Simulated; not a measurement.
# Mn2N3: the cost of one run

Program: an electronic-structure code. Level of theory: DFT PBE, scalar-relativistic, plane waves, PAW. These are calculated values, not measurements.

**1. The structure to begin with**

The structure is trigonal, space group R32 (No. 155). Conventional cell: a = 5.235 Å, b = 5.235 Å, c = 6.302 Å, α = 90.00°, β = 90.00°, γ = 120.00°. Around Mn (site symmetry 3) lie 6 N at 2.05 to 2.07 Å. N (site symmetry 2) has 4 Mn at 2.05 to 2.07 Å in its first shell of neighbours.

As a file:

```cif
data_structure
_symmetry_space_group_name_H-M 'P 1'
_symmetry_Int_Tables_number 1
_cell_length_a 3.6806
_cell_length_b 3.6806
_cell_length_c 3.6806
_cell_angle_alpha 90.650
_cell_angle_beta 90.650
_cell_angle_gamma 90.650
_cell_volume 49.85
loop_
_atom_site_label
_atom_site_type_symbol
_atom_site_fract_x
_atom_site_fract_y
_atom_site_fract_z
_atom_site_occupancy
Mn1 Mn 0.25000 0.25000 0.25000 1
Mn2 Mn 0.75000 0.75000 0.75000 1
N1 N 0.50000 0.25000 0.75000 1
N2 N 0.75000 0.50000 0.25000 1
N3 N 0.25000 0.75000 0.50000 1
```

Recipe of the guess: species swapped into a database cell of Ni3Se2 (R32, No. 155), with N on the Ni sites and Mn on the Se sites. The dimensions are guesses.

**2. The guess as it stands, on a coarse mesh**

input.yaml reads:

```yaml
crystal:
  lattice:
    - [2.61727144, 1.51108237, 2.10072911]
    - [-2.61727144, 1.51108237, 2.10072911]
    - [0.0, -3.02216474, 2.10072911]
  atoms:
    - { symbol: Mn, position: [0.25, 0.25, 0.25], spin: -4.0 }
    - { symbol: Mn, position: [0.75, 0.75, 0.75], spin: 4.0 }
    - { symbol: "N", position: [0.5, 0.25, 0.75] }
    - { symbol: "N", position: [0.75, 0.5, 0.25] }
    - { symbol: "N", position: [0.25, 0.75, 0.5] }
basis:
  ecutwfc: 420
kpoints:
  mp_grid: { grid: [6, 6, 6] }
hamiltonian:
  xc: pbe
scf:
  occupations: { method: gaussian, width: 0.1 }
  lower_state_search: "off"
output:
  forces: true
  stress: true
  eigenvalues: true
  populations: true
magnetization:
  spin_polarized: true
```

The run is started by

```console
$ dft run input.yaml --threads 1 --pin off --max-ram 2560MiB --backend cpu --events-out ev --progress --plain --runs-dir out
```

Q: Estimate wall time and peak memory on 1 thread of Arm Neoverse V1, shared host.

About 20 s, with a peak of 0.4 GiB.
